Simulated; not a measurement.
# CHAlClN: two vibrations frozen in

Aim: map the energy of CHAlClN, SMILES N#[C][AlH][Cl] over two coordinates, and find its wells, ridges and stiffness.

Program: an electronic-structure code. Level of theory: RKS SPW92 (LDA)/def2-TZVP. These are calculated values, not measurements.

**1. The starting structure**

SMILES `N#[C][AlH][Cl]`, 5 atoms, charge 0, spin multiplicity 1.

Atoms are counted from 1 here; the program's logs count them from 0.

Bond lengths: N1–C2 1.175 Å, C2–Al3 1.939 Å, Al3–Cl4 2.100 Å, Al3–H5 1.577 Å. Angles: N1–C2–Al3 178.9°, C2–Al3–Cl4 116.2°, C2–Al3–H5 121.7°, Cl4–Al3–H5 122.1°.

Geometry (Å):

```xyz
5

N     1.47558   -1.48557    1.30669
C     0.79724   -0.74855    0.69152
Al   -0.29040    0.47977   -0.34157
Cl   -2.08885   -0.29055   -1.10564
H     0.15632    1.97130   -0.59240
```

This geometry comes from a loose relaxation at PBE in a small basis, which is not shown.

**2. The minimum at this level**

The input, input.yaml:

```yaml
crystal:
  periodic: [false, false, false]
  atoms:
    - { symbol: "N", position_ang: [1.475585, -1.485572, 1.306689] }
    - { symbol: C, position_ang: [0.797245, -0.748546, 0.691521] }
    - { symbol: Al, position_ang: [-0.290397, 0.479768, -0.34157] }
    - { symbol: Cl, position_ang: [-2.088853, -0.290554, -1.105641] }
    - { symbol: H, position_ang: [0.15632, 1.971304, -0.592398] }
basis:
  gaussian: { orbitals: def2-TZVP }
hamiltonian:
  xc: lda
output:
  forces: true
relax:
  f_tol: 0.003
  max_steps: 120
```

Command:

```sh
> dft run input.yaml --threads 1 --pin off --max-ram 2560MiB --backend cpu --events-out ev --progress --plain --runs-dir out
```

The program printed (excerpt; [...] marks lines left out):

```text
Warning: RAYON_NUM_THREADS=1 ignored (pool sized by the plan → 1); use --threads N
[...]
Functional definition: SPW92
[...]
894 factors; their error is unknown
[...]
mean field -21574.79855125 eV, -792.8592228348 hartree, gradient 7.0e-5 eV, S^2 0.000000; 0 other end points of the search recorded, 0 dependent functions left out
[...]
reference -21574.79858640 eV, -792.8592241266 hartree; 22, 22 occupied and 120, 120 virtual orbitals, 894 factors
relax step   1: F+E_penalty+E_count = -21574.79855125 eV  Δ(F+E_penalty+E_count) = +0.000e0 eV  max|allowed force component| = 1.109e0 eV/Å  Δτ_max = 0.0000 Å  (29 SCF iters, accepted)
[...]
relax step   6: F+E_penalty+E_count = -21574.82685501 eV  Δ(F+E_penalty+E_count) = -3.454e-5 eV  max|allowed force component| = 1.162e-2 eV/Å  Δτ_max = 0.0040 Å  (30 SCF iters, accepted)
[...]
relax step   7: F+E_penalty+E_count = -21574.82686123 eV  Δ(F+E_penalty+E_count) = -6.213e-6 eV  max|allowed force component| = 2.576e-4 eV/Å  Δτ_max = 0.0012 Å  (30 SCF iters, accepted)
894 factors; their error is unknown
[...]
mean field -21574.82686123 eV, -792.8602632072 hartree, gradient 3.6e-5 eV, S^2 0.000000; 1 other end points of the search recorded, 0 dependent functions left out
[...]
reference -21574.82689615 eV, -792.8602644906 hartree; 22, 22 occupied and 120, 120 virtual orbitals, 894 factors
Total energy: -21574.82689615 eV, -792.8602644906 hartree
Atom 0 at     1.452906    -1.462531     1.292691 Å, force    -0.000034     0.000075     0.000129 eV/Å
Atom 1 at     0.781175    -0.748260     0.673786 Å, force     0.000081    -0.000103    -0.000179 eV/Å
Atom 2 at    -0.288198     0.474175    -0.340578 Å, force     0.000126     0.000258     0.000026 eV/Å
Atom 3 at    -2.057853    -0.297485    -1.083969 Å, force    -0.000082     0.000009    -0.000029 eV/Å
Atom 4 at     0.161869     1.960501    -0.583328 Å, force    -0.000090    -0.000239     0.000053 eV/Å
Dipole moment:    -0.221855     0.477198    -0.285156 e Å
```

Run time: 8.9 s. Hardware: 1 thread of Intel Xeon 6975P-C (Granite Rapids), shared host; peak memory 0.23 GiB.

The steps of the relaxation:

```csv
step,energy from step 1 (eV),largest force component (eV/Å)
1,0.0000,1.1093
2,-0.0272,0.1102
3,-0.0282,0.0253
4,-0.0282,0.0106
5,-0.0283,0.0152
6,-0.0283,0.0116
7,-0.0283,0.0003
```

Distances of close pairs at the start and the end, largest changes first:

| bond | before (Å) | after (Å) | change (Å) |
| --- | --- | --- | --- |
| Al3–Cl4 | 2.100 | 2.069 | -0.032 |
| C2–Al3 | 1.939 | 1.915 | -0.024 |
| N1–C2 | 1.175 | 1.160 | -0.016 |
| Al3–H5 | 1.577 | 1.572 | -0.005 |

**3. Reference: CHAlClN by itself, as typed**

The input, input.yaml:

```yaml
crystal:
  periodic: [false, false, false]
  atoms:
    - { symbol: "N", position_ang: [1.452906, -1.462531, 1.292691] }
    - { symbol: C, position_ang: [0.781175, -0.74826, 0.673786] }
    - { symbol: Al, position_ang: [-0.288198, 0.474175, -0.340578] }
    - { symbol: Cl, position_ang: [-2.057853, -0.297485, -1.083969] }
    - { symbol: H, position_ang: [0.161869, 1.960501, -0.583328] }
basis:
  gaussian: { orbitals: def2-TZVP }
hamiltonian:
  xc: lda
phonons: {}
```

Command:

```sh
> dft run input.yaml --threads 1 --pin off --max-ram 2560MiB --backend cpu --events-out ev --progress --plain --runs-dir out
```

The program printed (excerpt; [...] marks lines left out):

```text
Warning: RAYON_NUM_THREADS=1 ignored (pool sized by the plan → 1); use --threads N
[...]
Functional definition: SPW92
[...]
894 factors; their error is unknown
[...]
mean field -21574.82686133 eV, -792.8602632109 hartree, gradient 6.1e-5 eV, S^2 0.000000; 0 other end points of the search recorded, 0 dependent functions left out
[...]
reference -21574.82689625 eV, -792.8602644943 hartree; 22, 22 occupied and 120, 120 virtual orbitals, 894 factors
[...]
894 factors; their error is unknown
mean field -21574.82673952 eV, -792.8602587346 hartree, gradient 9.8e-7 eV, S^2 0.000000; 0 other end points of the search recorded, 0 dependent functions left out
[...]
reference -21574.82677444 eV, -792.8602600180 hartree; 22, 22 occupied and 120, 120 virtual orbitals, 894 factors
[...]
894 factors; their error is unknown
[...]
894 factors; their error is unknown
mean field -21574.82685781 eV, -792.8602630815 hartree, gradient 2.3e-6 eV, S^2 0.000000; 0 other end points of the search recorded, 0 dependent functions left out
[...]
reference -21574.82689273 eV, -792.8602643648 hartree; 22, 22 occupied and 120, 120 virtual orbitals, 894 factors
Total energy: -21574.82689625 eV, -792.8602644943 hartree
Atom 0 at     1.452906    -1.462531     1.292691 Å, force    -0.000026     0.000067     0.000137 eV/Å
Atom 1 at     0.781175    -0.748260     0.673786 Å, force     0.000076    -0.000098    -0.000184 eV/Å
Atom 2 at    -0.288198     0.474175    -0.340578 Å, force     0.000130     0.000275     0.000023 eV/Å
Atom 3 at    -2.057853    -0.297485    -1.083969 Å, force    -0.000086     0.000009    -0.000031 eV/Å
Atom 4 at     0.161869     1.960501    -0.583328 Å, force    -0.000094    -0.000252     0.000055 eV/Å
Dipole moment:    -0.221854     0.477197    -0.285155 e Å
Vibrations: 103.78 195.11 291.94 451.62 504.55 576.09 643.63 1962.60 2247.19 cm⁻¹, zero-point energy 0.432489 eV
```

Run time: 22 s. Hardware: 1 thread of Intel Xeon 6975P-C (Granite Rapids), shared host; peak memory 0.15 GiB.

**4. Setting up the map**

The axes are (1) normal mode 2 (195 cm⁻¹): 15 values from −1.337 amu½·Å; (2) normal mode 4 (452 cm⁻¹): 15 values from −0.536 amu½·Å.

Nothing else is relaxed (straight displacements along the two mass-weighted modes). Energies count from the relaxed molecule at the same level. Points are written as (first, second).

Displacement patterns for an amplitude of 1 (Å):

```
atom      x1      y1      z1      x2      y2      z2
  N1  -0.064   0.038   0.112   0.008  -0.005  -0.015
  C2   0.108  -0.064  -0.191  -0.041   0.024   0.072
 Al3  -0.004   0.003   0.008   0.039  -0.023  -0.069
 Cl4  -0.004   0.002   0.007  -0.008   0.005   0.014
  H5  -0.159   0.094   0.281  -0.397   0.235   0.702
```

Below, 2 of the grid's runs; all are launched alike.

**5. Grid point (−0.955 amu½·Å, 0.306 amu½·Å)**

The input, input.yaml:

```yaml
crystal:
  periodic: [false, false, false]
  atoms:
    - { symbol: "N", position_ang: [1.516097, -1.499866, 1.180936] }
    - { symbol: C, position_ang: [0.665418, -0.679826, 0.878317] }
    - { symbol: Al, position_ang: [-0.272061, 0.464615, -0.36906] }
    - { symbol: Cl, position_ang: [-2.056748, -0.298131, -1.085906] }
    - { symbol: H, position_ang: [0.192309, 1.942488, -0.637043] }
basis:
  gaussian: { orbitals: def2-TZVP }
hamiltonian:
  xc: lda
output:
  forces: true
```

Command:

```sh
> dft run input.yaml --threads 1 --pin off --max-ram 2560MiB --backend cpu --events-out ev --progress --plain --runs-dir out
```

The program printed (excerpt; [...] marks lines left out):

```text
Warning: RAYON_NUM_THREADS=1 ignored (pool sized by the plan → 1); use --threads N
[...]
Functional definition: SPW92
[...]
894 factors; their error is unknown
[...]
mean field -21574.55888940 eV, -792.8504154242 hartree, gradient 5.6e-5 eV, S^2 0.000000; 0 other end points of the search recorded, 0 dependent functions left out
[...]
reference -21574.55892463 eV, -792.8504167188 hartree; 22, 22 occupied and 120, 120 virtual orbitals, 894 factors
Total energy: -21574.55892463 eV, -792.8504167188 hartree
Atom 0 at     1.516097    -1.499866     1.180936 Å, force    -3.926562     3.741829    -1.154715 eV/Å
Atom 1 at     0.665418    -0.679826     0.878317 Å, force     3.920182    -3.641005     0.771884 eV/Å
Atom 2 at    -0.272061     0.464615    -0.369060 Å, force    -0.121757    -0.023612     0.561665 eV/Å
Atom 3 at    -2.056748    -0.298131    -1.085906 Å, force     0.049445    -0.028484    -0.076250 eV/Å
Atom 4 at     0.192309     1.942488    -0.637043 Å, force     0.078693    -0.048729    -0.102585 eV/Å
Dipole moment:    -0.206018     0.466207    -0.286594 e Å
```

Wall time 0.98 s (1 thread of Intel Xeon 6975P-C (Granite Rapids), shared host); peak memory 0.16 GiB.

That is 0.268 eV from the zero.

**6. Grid point (0.000 amu½·Å, 0.000 amu½·Å)**

The input, input.yaml:

```yaml
crystal:
  periodic: [false, false, false]
  atoms:
    - { symbol: "N", position_ang: [1.452906, -1.462531, 1.292691] }
    - { symbol: C, position_ang: [0.781175, -0.74826, 0.673786] }
    - { symbol: Al, position_ang: [-0.288198, 0.474175, -0.340578] }
    - { symbol: Cl, position_ang: [-2.057853, -0.297485, -1.083969] }
    - { symbol: H, position_ang: [0.161869, 1.960501, -0.583328] }
basis:
  gaussian: { orbitals: def2-TZVP }
hamiltonian:
  xc: lda
output:
  forces: true
```

Command:

```sh
> dft run input.yaml --threads 1 --pin off --max-ram 2560MiB --backend cpu --events-out ev --progress --plain --runs-dir out
```

The program printed (excerpt; [...] marks lines left out):

```text
Warning: RAYON_NUM_THREADS=1 ignored (pool sized by the plan → 1); use --threads N
[...]
Functional definition: SPW92
[...]
894 factors; their error is unknown
[...]
mean field -21574.82686133 eV, -792.8602632109 hartree, gradient 6.1e-5 eV, S^2 0.000000; 0 other end points of the search recorded, 0 dependent functions left out
[...]
reference -21574.82689625 eV, -792.8602644943 hartree; 22, 22 occupied and 120, 120 virtual orbitals, 894 factors
Total energy: -21574.82689625 eV, -792.8602644943 hartree
Atom 0 at     1.452906    -1.462531     1.292691 Å, force    -0.000026     0.000067     0.000137 eV/Å
Atom 1 at     0.781175    -0.748260     0.673786 Å, force     0.000076    -0.000098    -0.000184 eV/Å
Atom 2 at    -0.288198     0.474175    -0.340578 Å, force     0.000130     0.000275     0.000023 eV/Å
Atom 3 at    -2.057853    -0.297485    -1.083969 Å, force    -0.000086     0.000009    -0.000031 eV/Å
Atom 4 at     0.161869     1.960501    -0.583328 Å, force    -0.000094    -0.000252     0.000055 eV/Å
Dipole moment:    -0.221854     0.477197    -0.285155 e Å
```

Run time: 1.1 s. Hardware: 1 thread of Intel Xeon 6975P-C (Granite Rapids), shared host; peak memory 0.16 GiB.

Energy on the map's scale: 0.000 eV.

**7. All points together**

173 points were computed, 52 more follow by symmetry. Energies in eV, from the relaxed molecule at the same level:

```csv
"normal mode 4 (452 cm⁻¹) (amu½·Å) ↓, normal mode 2 (195 cm⁻¹) (amu½·Å) →",−1.337,−1.146,−0.955,−0.764,−0.573,−0.382,−0.191,0.000,0.191,0.382,0.573,0.764,0.955,1.146,1.337
0.536,0.817,0.565,0.379,0.253,0.177,0.140,0.130,0.137,0.156,0.187,0.234,0.306,0.416,0.576,0.799
0.459,0.763,0.517,0.337,0.215,0.142,0.104,0.092,0.096,0.110,0.135,0.176,0.243,0.349,0.507,0.728
0.383,0.714,0.474,0.300,0.183,0.112,0.076,0.063,0.063,0.073,0.093,0.130,0.192,0.295,0.450,0.669
0.306,0.671,0.437,0.268,0.156,0.088,0.054,0.040,0.039,0.046,0.062,0.094,0.153,0.253,0.406,0.624
0.230,0.633,0.405,0.241,0.133,0.069,0.037,0.023,0.021,0.026,0.039,0.069,0.125,0.223,0.374,0.591
0.153,0.603,0.379,0.220,0.116,0.055,0.024,0.012,0.009,0.012,0.024,0.052,0.108,0.204,0.355,0.571
0.077,0.580,0.359,0.204,0.104,0.046,0.017,0.005,0.002,0.005,0.016,0.044,0.099,0.195,0.346,0.563
0.000,0.567,0.348,0.196,0.098,0.042,0.014,0.003,0.000,0.003,0.014,0.042,0.098,0.196,0.348,0.566
−0.077,0.563,0.346,0.195,0.099,0.044,0.016,0.005,0.002,0.005,0.017,0.046,0.104,0.204,0.359,0.580
−0.153,0.571,0.355,0.204,0.108,0.052,0.024,0.012,0.009,0.012,0.024,0.055,0.116,0.219,0.378,0.603
−0.230,0.591,0.374,0.223,0.126,0.069,0.039,0.026,0.021,0.023,0.037,0.069,0.133,0.241,0.405,0.633
−0.306,0.624,0.406,0.253,0.154,0.094,0.062,0.046,0.039,0.040,0.054,0.088,0.156,0.268,0.437,0.671
−0.383,0.669,0.450,0.295,0.193,0.130,0.093,0.073,0.063,0.063,0.076,0.112,0.183,0.300,0.474,0.714
−0.459,0.728,0.507,0.349,0.243,0.176,0.135,0.110,0.096,0.092,0.104,0.142,0.215,0.337,0.517,0.763
−0.536,0.799,0.576,0.416,0.306,0.234,0.187,0.156,0.137,0.130,0.140,0.177,0.253,0.379,0.565,0.817
```

On the same grid, largest force on an atom (eV/Å):

| normal mode 4 (452 cm⁻¹) (amu½·Å) ↓, normal mode 2 (195 cm⁻¹) (amu½·Å) → | −1.337 | −1.146 | −0.955 | −0.764 | −0.573 | −0.382 | −0.191 | 0.000 | 0.191 | 0.382 | 0.573 | 0.764 | 0.955 | 1.146 | 1.337 |
| --- | --- | --- | --- | --- | --- | --- | --- | --- | --- | --- | --- | --- | --- | --- | --- |
| 0.536 | 9.1 | 7.6 | 6.1 | 4.5 | 3.0 | 1.7 | 1.2 | 1.3 | 1.5 | 1.6 | 1.7 | 2.2 | 3.6 | 5.2 | 6.8 |
| 0.459 | 8.9 | 7.5 | 5.9 | 4.3 | 2.8 | 1.6 | 1.0 | 1.1 | 1.2 | 1.3 | 1.5 | 2.4 | 3.8 | 5.4 | 7.0 |
| 0.383 | 8.8 | 7.3 | 5.7 | 4.1 | 2.7 | 1.5 | 0.7 | 0.8 | 1.0 | 1.1 | 1.3 | 2.5 | 4.0 | 5.6 | 7.2 |
| 0.306 | 8.7 | 7.1 | 5.5 | 4.0 | 2.5 | 1.4 | 0.6 | 0.6 | 0.7 | 0.8 | 1.5 | 2.7 | 4.2 | 5.7 | 7.3 |
| 0.230 | 8.5 | 7.0 | 5.4 | 3.8 | 2.4 | 1.2 | 0.5 | 0.4 | 0.5 | 0.6 | 1.6 | 2.8 | 4.3 | 5.9 | 7.5 |
| 0.153 | 8.3 | 6.8 | 5.2 | 3.6 | 2.2 | 1.1 | 0.4 | 0.3 | 0.3 | 0.7 | 1.7 | 3.0 | 4.5 | 6.1 | 7.7 |
| 0.077 | 8.2 | 6.6 | 5.0 | 3.5 | 2.1 | 1.0 | 0.3 | 0.1 | 0.2 | 0.8 | 1.8 | 3.2 | 4.7 | 6.3 | 7.9 |
| 0.000 | 8.0 | 6.5 | 4.9 | 3.3 | 2.0 | 0.9 | 0.2 | 0.0 | 0.2 | 0.9 | 2.0 | 3.3 | 4.9 | 6.5 | 8.0 |
| −0.077 | 7.9 | 6.3 | 4.7 | 3.2 | 1.8 | 0.8 | 0.2 | 0.1 | 0.3 | 1.0 | 2.1 | 3.5 | 5.0 | 6.6 | 8.2 |
| −0.153 | 7.7 | 6.1 | 4.5 | 3.0 | 1.7 | 0.7 | 0.3 | 0.3 | 0.4 | 1.1 | 2.2 | 3.6 | 5.2 | 6.8 | 8.3 |
| −0.230 | 7.5 | 5.9 | 4.3 | 2.8 | 1.6 | 0.6 | 0.5 | 0.4 | 0.5 | 1.2 | 2.4 | 3.8 | 5.4 | 7.0 | 8.5 |
| −0.306 | 7.3 | 5.7 | 4.2 | 2.7 | 1.5 | 0.8 | 0.7 | 0.6 | 0.6 | 1.4 | 2.5 | 4.0 | 5.5 | 7.1 | 8.7 |
| −0.383 | 7.2 | 5.6 | 4.0 | 2.5 | 1.3 | 1.1 | 1.0 | 0.8 | 0.7 | 1.5 | 2.7 | 4.1 | 5.7 | 7.3 | 8.8 |
| −0.459 | 7.0 | 5.4 | 3.8 | 2.4 | 1.5 | 1.3 | 1.2 | 1.1 | 1.0 | 1.6 | 2.8 | 4.3 | 5.9 | 7.5 | 8.9 |
| −0.536 | 6.8 | 5.2 | 3.6 | 2.2 | 1.7 | 1.6 | 1.5 | 1.3 | 1.2 | 1.7 | 3.0 | 4.5 | 6.1 | 7.6 | 9.1 |

**8. Summary of results**

| quantity | value |
| --- | --- |
| lowest point | (0.000 amu½·Å, 0.000 amu½·Å), 0.000 eV |
| highest computed point | (−1.337 amu½·Å, 0.536 amu½·Å), 0.817 eV above the lowest |
| largest force on an atom (eV/Å) | 0.0 at (0.000 amu½·Å, 0.000 amu½·Å) to 9.1 at (1.337 amu½·Å, −0.536 amu½·Å); 0.0 at the lowest point |
| time for the whole task | 3.4 min on 1 thread, shared host |

**Reading.** The lowest computed point is at (0.000 amu½·Å, 0.000 amu½·Å), which is the relaxed molecule at the same level itself. The highest computed point, (−1.337 amu½·Å, 0.536 amu½·Å), lies 0.817 eV above the lowest. Round the minimum the two coordinates are nearly uncoupled.
